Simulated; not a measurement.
# Sn2Ge61P defect cell: relaxing cell and atoms, part 2 of 3

Aim: for Sn2Ge61P defect cell, 3 runs in a chain (relaxing cell and atoms).

DFT PBEsol, scalar-relativistic, plane waves, PAW, and further levels as typed in the inputs. The steps go on from the part before.

### 3 Relaxing cell and atoms: r2SCAN

Against the reference cell of the series, the lattice is replaced; atoms are rattled by 0.01 Å.

input.yaml reads:

```yaml
crystal:
  lattice:
    - [11.349, 0.0, 0.0]
    - [0.0, 11.349, 0.0]
    - [0.0, 0.0, 11.349]
  atoms:
    - { symbol: Sn, position: [0.0003887809, 0.7497084588, 0.2521418373] }
    - { symbol: Sn, position: [-0.0002221272, 9.65811e-05, 0.5013943793] }
    - { symbol: P, position: [-0.0008011564, -0.0005213117, 0.0001653037] }
    - { symbol: Ge, position: [-0.0002906599, 0.2489490135, 0.2498194762] }
    - { symbol: Ge, position: [0.2496838233, 0.0005317399, 0.2485330967] }
    - { symbol: Ge, position: [0.2493830478, 0.2510145308, 0.0016365592] }
    - { symbol: Ge, position: [0.1236684469, 0.1255681976, 0.1241359522] }
    - { symbol: Ge, position: [0.1242449968, 0.3742317568, 0.3746277135] }
    - { symbol: Ge, position: [0.3758779979, 0.1256277392, 0.3750521141] }
    - { symbol: Ge, position: [0.3746798741, 0.3750028979, 0.124906661] }
    - { symbol: Ge, position: [0.000698787, 0.2494435002, 0.7499945414] }
    - { symbol: Ge, position: [0.2499109458, -4.60905e-05, 0.7502195944] }
    - { symbol: Ge, position: [0.2501741652, 0.2511761817, 0.4999234509] }
    - { symbol: Ge, position: [0.1263759206, 0.1247305022, 0.6245790542] }
    - { symbol: Ge, position: [0.1250887639, 0.3753131892, 0.8752375649] }
    - { symbol: Ge, position: [0.376138394, 0.1260039149, 0.8754356687] }
    - { symbol: Ge, position: [0.3747036424, 0.3749113452, 0.6262453943] }
    - { symbol: Ge, position: [0.0001949547, 0.498845032, -0.0006076] }
    - { symbol: Ge, position: [0.2494911329, 0.5010152478, 0.2499055741] }
    - { symbol: Ge, position: [0.251991459, 0.7505785703, 0.0001099716] }
    - { symbol: Ge, position: [0.1246160861, 0.6258566211, 0.124787901] }
    - { symbol: Ge, position: [0.1242738361, 0.8755006016, 0.3750112418] }
    - { symbol: Ge, position: [0.3760477229, 0.6249351544, 0.3724802291] }
    - { symbol: Ge, position: [0.3756955383, 0.873345457, 0.1263558517] }
    - { symbol: Ge, position: [0.001604868, 0.4996237277, 0.4989737405] }
    - { symbol: Ge, position: [-0.0012310107, 0.7507689264, 0.7498219066] }
    - { symbol: Ge, position: [0.2494727642, 0.4997855144, 0.7518402632] }
    - { symbol: Ge, position: [0.2503056827, 0.750657086, 0.5006845604] }
    - { symbol: Ge, position: [0.1258973664, 0.6259351938, 0.6243739832] }
    - { symbol: Ge, position: [0.1248103905, 0.8743296675, 0.8743733693] }
    - { symbol: Ge, position: [0.3760058223, 0.6245578857, 0.874930257] }
    - { symbol: Ge, position: [0.3743895265, 0.8744771321, 0.625694544] }
    - { symbol: Ge, position: [0.4996075161, -0.0004248129, 0.0004348909] }
    - { symbol: Ge, position: [0.5004409969, 0.2506982312, 0.2501504665] }
    - { symbol: Ge, position: [0.7484547177, 0.0005553762, 0.2504390953] }
    - { symbol: Ge, position: [0.7508971166, 0.249254147, 0.0022211716] }
    - { symbol: Ge, position: [0.6239141016, 0.1256405439, 0.1250404928] }
    - { symbol: Ge, position: [0.6245707704, 0.3757191227, 0.3747520221] }
    - { symbol: Ge, position: [0.8729420021, 0.1239714702, 0.3754032585] }
    - { symbol: Ge, position: [0.8769719496, 0.3736948108, 0.1249850689] }
    - { symbol: Ge, position: [0.501278292, 0.0005347346, 0.4996690274] }
    - { symbol: Ge, position: [0.4987470927, 0.2484305654, 0.7493409941] }
    - { symbol: Ge, position: [0.7496753815, -0.0019817765, 0.7485076438] }
    - { symbol: Ge, position: [0.7502675553, 0.2496396226, 0.4993348924] }
    - { symbol: Ge, position: [0.6246409206, 0.124283968, 0.6258172669] }
    - { symbol: Ge, position: [0.6264450208, 0.376827135, 0.8756254277] }
    - { symbol: Ge, position: [0.8756583422, 0.1262891845, 0.8765318079] }
    - { symbol: Ge, position: [0.8762910432, 0.3760681852, 0.6244407855] }
    - { symbol: Ge, position: [0.4985904498, 0.50077289, -8.2679e-05] }
    - { symbol: Ge, position: [0.4999509463, 0.7492163003, 0.2488536863] }
    - { symbol: Ge, position: [0.7512354979, 0.5004098167, 0.2490615626] }
    - { symbol: Ge, position: [0.7503440132, 0.750269275, 0.0004598198] }
    - { symbol: Ge, position: [0.6269678129, 0.6249694228, 0.1238724794] }
    - { symbol: Ge, position: [0.625032199, 0.8744304727, 0.3754833623] }
    - { symbol: Ge, position: [0.8751855163, 0.6253053148, 0.3745003514] }
    - { symbol: Ge, position: [0.8753645068, 0.8745503956, 0.1254557753] }
    - { symbol: Ge, position: [0.4997347739, 0.4990145331, 0.5004392666] }
    - { symbol: Ge, position: [0.499377836, 0.751272254, 0.7503903042] }
    - { symbol: Ge, position: [0.7504121114, 0.5000892984, 0.7499477029] }
    - { symbol: Ge, position: [0.7478969973, 0.7510768971, 0.4992828337] }
    - { symbol: Ge, position: [0.6258425957, 0.6244373861, 0.6248738863] }
    - { symbol: Ge, position: [0.6248024585, 0.8740849456, 0.8748487012] }
    - { symbol: Ge, position: [0.8754197252, 0.6246350531, 0.873886172] }
    - { symbol: Ge, position: [0.8744949198, 0.8752201228, 0.6260108398] }
scf:
  occupations: { method: gaussian, width: 0.05 }
output:
  forces: true
  stress: false
  eigenvalues: true
hamiltonian:
  xc: r2scan
relax:
  f_tol: 0.01
  max_steps: 80
  cell: { stress_tol: 0.03, fix: [shape] }
kpoints:
  mp_grid: { grid: [2, 2, 2] }
```

Run with:

```
> dft run input.yaml --threads 8 --pin off --max-ram 24576MiB --backend cpu --events-out ev --progress --plain --runs-dir out
```

Output:

```text
Warning: RAYON_NUM_THREADS=8 ignored (pool sized by the plan → 8); use --threads N
Engine: dft, x86_64-unknown-linux-gnu
Pseudopotentials: kind: paw
Pseudopotential: Sn, paw, valence charge 14, recommended cutoff 500 eV (meta_gga), Sn.paw
Pseudopotential: P, paw, valence charge 5, recommended cutoff 500 eV (meta_gga), P.paw
Pseudopotential: Ge, paw, valence charge 14, recommended cutoff 500 eV (meta_gga), Ge.paw
Functional definition: r2SCAN
  parameter k0 = 0.174
  parameter k1 = 0.065
  parameter a1 = 4.9479
  exchange = r2scan_x(k0 = k0, k1 = k1, a1 = a1)
  correlation = r2scan_c
Crystal: 64 atoms, lattice volume = 1461.749 Å³
Basis set: ecut = 500 eV, 37193 PW (Γ), exchange–correlation on 360×360×360 points (64 copies of the dense FFT grid, shifted against one another)
Bands: 533, of which v1, the nominal top of the filled ones, is band 444 counted from 1 (443 counted from 0)
Symmetry: 1 space group operations
Space group: P1 (ITA 1), of the structure as read, at distance tolerance 1.1e-4 Å
k-points: 8
Non-local potential: Sn, projectors of the file, l = 0: 2, l = 1: 2, l = 2: 2, l = 3: 2
Non-local potential: P, projectors of the file, l = 0: 2, l = 1: 2, l = 2: 2
Non-local potential: Ge, projectors of the file, l = 0: 2, l = 1: 2, l = 2: 3, l = 3: 1
PAW form: soft (Blöchl's): semilocal exchange-correlation on the pseudo side does not see the compensation charge
PAW frozen core: Sn, regenerated for the run's functional (the file was generated under x = pbe(κ = 0.804, μ = 0.2195149727645171), c = pbe(β = 0.06672455060314922))
PAW frozen core: P, regenerated for the run's functional (the file was generated under x = pbe(κ = 0.804, μ = 0.2195149727645171), c = pbe(β = 0.06672455060314922))
PAW frozen core: Ge, regenerated for the run's functional (the file was generated under x = pbe(κ = 0.804, μ = 0.2195149727645171), c = pbe(β = 0.06672455060314922))
PAW one-centre angular grid: Sn, 590 points (default); XC on 249 of its mesh's 2787 points in the sphere
PAW one-centre angular grid: P, 302 points (default); XC on 160 Gauss nodes
PAW one-centre angular grid: Ge, 590 points (default); XC on 160 Gauss nodes
Initial density: superposition of atomic densities (neutral atoms: chi_scale 0, normalization atom), corrected by the library's trained network
Initial wavefunctions: pseudopotential atomic-orbital guess
Functional: x = r2scan, c = r2scan; τ floored in thin density (d = 2e-4 eV/Å³)
SCF iter   1: F=—  HF=-275311.078231 eV  |F-HF|=—  |Δ(HF+E_count)|=         —  Δρ=6.30e-3  dr2=2.55e-1  dr2_τ=1.52e-1  ethr=1.77e-3  ⟨swp⟩=6.8  Hψ=15662  notcnv=0  defer=13
preconditioner: auto → LDOS  [insulator: Δε(μ)=0.090 eV  Ē_g=23.182 eV  σ=0.050 eV  W_gap=0.80  n_scr=388 (ndim 8)  ℏωp=28.9 eV  f_vac=0.073  D(μ)=2.88/eV (n_scr^D=6)  ε∞_Penn≈2.6  β→1.0]
SCF iter   2: F=—  HF=-275311.795697 eV  |F-HF|=—  |Δ(HF+E_count)|=   7.17e-1  Δρ=5.57e-3  dr2=3.25e-1  dr2_τ=3.84e-3  ethr=2.87e-5  ⟨swp⟩=3.0  Hψ=8987  notcnv=0  defer=653
SCF iter   3: F=—  HF=-275311.362850 eV  |F-HF|=—  |Δ(HF+E_count)|=   4.33e-1  Δρ=2.63e-4  dr2=1.90e-3  dr2_τ=1.68e-5  ethr=2.87e-5  ⟨swp⟩=2.1  Hψ=7223  notcnv=0  defer=653
SCF iter   4: F=—  HF=-275311.363503 eV  |F-HF|=—  |Δ(HF+E_count)|=   6.53e-4  Δρ=2.03e-4  dr2=3.27e-3  dr2_τ=1.15e-5  ethr=2.14e-7  ⟨swp⟩=3.0  Hψ=7485  notcnv=0  defer=653
SCF iter   5: F=—  HF=-275311.362782 eV  |F-HF|=—  |Δ(HF+E_count)|=   7.21e-4  Δρ=5.22e-5  dr2=2.32e-4  dr2_τ=9.62e-7  ethr=2.14e-7  ⟨swp⟩=3.0  Hψ=8237  notcnv=0  defer=653
SCF iter   6: F=—  HF=-275311.362727 eV  |F-HF|=—  |Δ(HF+E_count)|=   5.47e-5  Δρ=1.72e-5  dr2=1.65e-5  dr2_τ=8.87e-8  ethr=2.62e-8  ⟨swp⟩=2.0  Hψ=4721  notcnv=0  defer=653
SCF iter   7: F=—  HF=-275311.362881 eV  |F-HF|=—  |Δ(HF+E_count)|=   1.54e-4  Δρ=3.18e-6  dr2=2.91e-7  dr2_τ=3.08e-9  ethr=1.86e-9  ⟨swp⟩=2.5  Hψ=7031  notcnv=0  defer=653
SCF iter   8: F=-275311.362881 eV  HF=-275311.362881 eV  |F-HF|=3.53e-8  |Δ(HF+E_count)|=   4.52e-8  Δρ=1.16e-6  dr2=5.81e-8  dr2_τ=4.43e-10  ethr=1.13e-11  ⟨swp⟩=12.5  Hψ=23369  notcnv=0
[... 125 lines left out ...]
    - { symbol: Ge, position: [0.25224211783215983, 0.25239547531752154, 0.5000436505626391] }
    - { symbol: Ge, position: [0.1317919096441281, 0.13243560882055086, 0.6313822542879439] }
    - { symbol: Ge, position: [0.12530224691701947, 0.3758413250715542, 0.8749396364091214] }
    - { symbol: Ge, position: [0.3767795623930815, 0.125302230211735, 0.8758194621173253] }
    - { symbol: Ge, position: [0.37614732577557414, 0.3761857280433996, 0.6249250960768395] }
    - { symbol: Ge, position: [0.00028176704652621586, 0.49813367153353166, -0.0018442574220305956] }
    - { symbol: Ge, position: [0.25223994822375795, 0.4977128258216096, 0.2500638873674384] }
    - { symbol: Ge, position: [0.2512805717677575, 0.7503629879963829, -0.00019936943038751043] }
    - { symbol: Ge, position: [0.13176438393760762, 0.6168026673533277, 0.11793390765940842] }
    - { symbol: Ge, position: [0.1391766991595031, 0.874808871440261, 0.3760653582260206] }
    - { symbol: Ge, position: [0.37647955878877865, 0.6237916053250524, 0.3750319087817479] }
    - { symbol: Ge, position: [0.3770380349797621, 0.8745918202527164, 0.12419949328452606] }
    - { symbol: Ge, position: [-0.00015735538213279316, 0.49791770193265905, 0.502173265918593] }
    - { symbol: Ge, position: [-0.002120182714647767, 0.748549968423219, 0.7524509548367782] }
    - { symbol: Ge, position: [0.2502614486354318, 0.5002872405722254, 0.7497309971162611] }
    - { symbol: Ge, position: [0.25478383513336106, 0.747740355678098, 0.5022966137809618] }
    - { symbol: Ge, position: [0.12528086386298443, 0.6257011271637483, 0.6256903684821367] }
    - { symbol: Ge, position: [0.12343612157837677, 0.876570188770912, 0.8761396666156059] }
    - { symbol: Ge, position: [0.3753053373095719, 0.6256634966405386, 0.873783955173511] }
    - { symbol: Ge, position: [0.37596327195480733, 0.8747896692381399, 0.6266541767566516] }
    - { symbol: Ge, position: [0.4998173376175624, 4.1480998532451456e-5, -0.000132879522206679] }
    - { symbol: Ge, position: [0.4998255458987057, 0.2503221143580912, 0.25031446926098305] }
    - { symbol: Ge, position: [0.7464560733907484, 0.0040161217275047605, 0.24703850926874973] }
    - { symbol: Ge, position: [0.7503773986525478, 0.24986696493193156, 0.0015768625075449558] }
    - { symbol: Ge, position: [0.6220973738551181, 0.12635352835044064, 0.12397243129652524] }
    - { symbol: Ge, position: [0.6229408872810874, 0.3751899559326095, 0.3752571872912424] }
    - { symbol: Ge, position: [0.8682543561904728, 0.13167771914618648, 0.369001622463561] }
    - { symbol: Ge, position: [0.8749348872943454, 0.3768336798704502, 0.1243017297997078] }
    - { symbol: Ge, position: [0.5003203400631987, 2.385446809081879e-5, 0.49990769313653793] }
    - { symbol: Ge, position: [0.5003102904457114, 0.2502639061499589, 0.7497423240043761] }
    - { symbol: Ge, position: [0.748417783733118, -0.0020283127084602306, 0.7521411798494694] }
    - { symbol: Ge, position: [0.7478408102146208, 0.2520389194317458, 0.5000146290905998] }
    - { symbol: Ge, position: [0.6255964387819388, 0.12528608584648784, 0.6253873097966923] }
    - { symbol: Ge, position: [0.6256108191126337, 0.37446716598269864, 0.8745900932775946] }
    - { symbol: Ge, position: [0.8764930902717146, 0.12436471132683197, 0.8755132704273118] }
    - { symbol: Ge, position: [0.8748939242301599, 0.373211006011639, 0.626771366807053] }
    - { symbol: Ge, position: [0.500297634536299, 0.5001774020334642, 8.58664313430602e-5] }
    - { symbol: Ge, position: [0.5003107967893569, 0.7497443808796609, 0.25025564724942817] }
    - { symbol: Ge, position: [0.7477802419757384, 0.4984384867851349, 0.25050016055890234] }
    - { symbol: Ge, position: [0.7488981435966678, 0.7509858146709515, -0.003383761443742219] }
    - { symbol: Ge, position: [0.6258003784159909, 0.6259945755485276, 0.12561353855387852] }
    - { symbol: Ge, position: [0.6255472268000997, 0.8746132988157405, 0.3742336617159045] }
    - { symbol: Ge, position: [0.8681212497442377, 0.618952841006172, 0.3814749729878746] }
    - { symbol: Ge, position: [0.8709609309694883, 0.8833631050272497, 0.11716204256931374] }
    - { symbol: Ge, position: [0.4998558318966508, 0.4998312463398043, 0.5000911367433748] }
    - { symbol: Ge, position: [0.4998367350416679, 0.7496963472049423, 0.7500957095874929] }
    - { symbol: Ge, position: [0.7497958048069376, 0.499629353695756, 0.75005204703557] }
    - { symbol: Ge, position: [0.7453504390928871, 0.7474752277163208, 0.5021003477152424] }
    - { symbol: Ge, position: [0.6226580431831796, 0.6235994565360702, 0.6260855823343884] }
    - { symbol: Ge, position: [0.6224015006246909, 0.8748416698922975, 0.8749587647576693] }
    - { symbol: Ge, position: [0.8749742327873445, 0.6233761657016246, 0.875895670451047] }
    - { symbol: Ge, position: [0.8682197002743259, 0.8679705668902202, 0.63060673108815] }
```

It took 8.2 min on 8 threads of Intel Xeon 6975P-C (Granite Rapids), shared host; peak memory 18 GiB.

The steps of the relaxation:

| step | E - E(step 1) (eV/cell) | largest force component (eV/Å) | pressure (GPa) | volume (Å³) |
| --- | --- | --- | --- | --- |
| 1 | 0.0000 | 2.0832 | 1.58 | 1461.75 |
| 2 | -1.0031 | 0.3497 | -0.13 | 1491.22 |
| 3 | -1.0603 | 0.1379 | 0.02 | 1488.88 |
| 4 | -1.0790 | 0.0213 | 0.00 | 1488.88 |
| 5 | -1.0791 | 0.0029 | 0.00 | 1488.89 |
| 6 | -1.0875 | 0.0029 | 0.00 | 1488.89 |

Step 1 is the start. Step 6 repeats the geometry before it on a plane-wave basis chosen anew for that cell, so its energy need not be comparable with the rows above.

|  | before | after | change |
| --- | --- | --- | --- |
| a (Å) | 11.349 | 11.419 | +0.6 % |
| b (Å) | 11.349 | 11.419 | +0.6 % |
| c (Å) | 11.349 | 11.419 | +0.6 % |
| volume (Å³/atom) | 22.84 | 23.26 | +1.9 % |
| shortest distance (Å) | 2.424 | 2.419 | -0.2 % |
| space group (0.01 Å) | P1 | P1 | same |

(Part 2 of 3 ends here.)
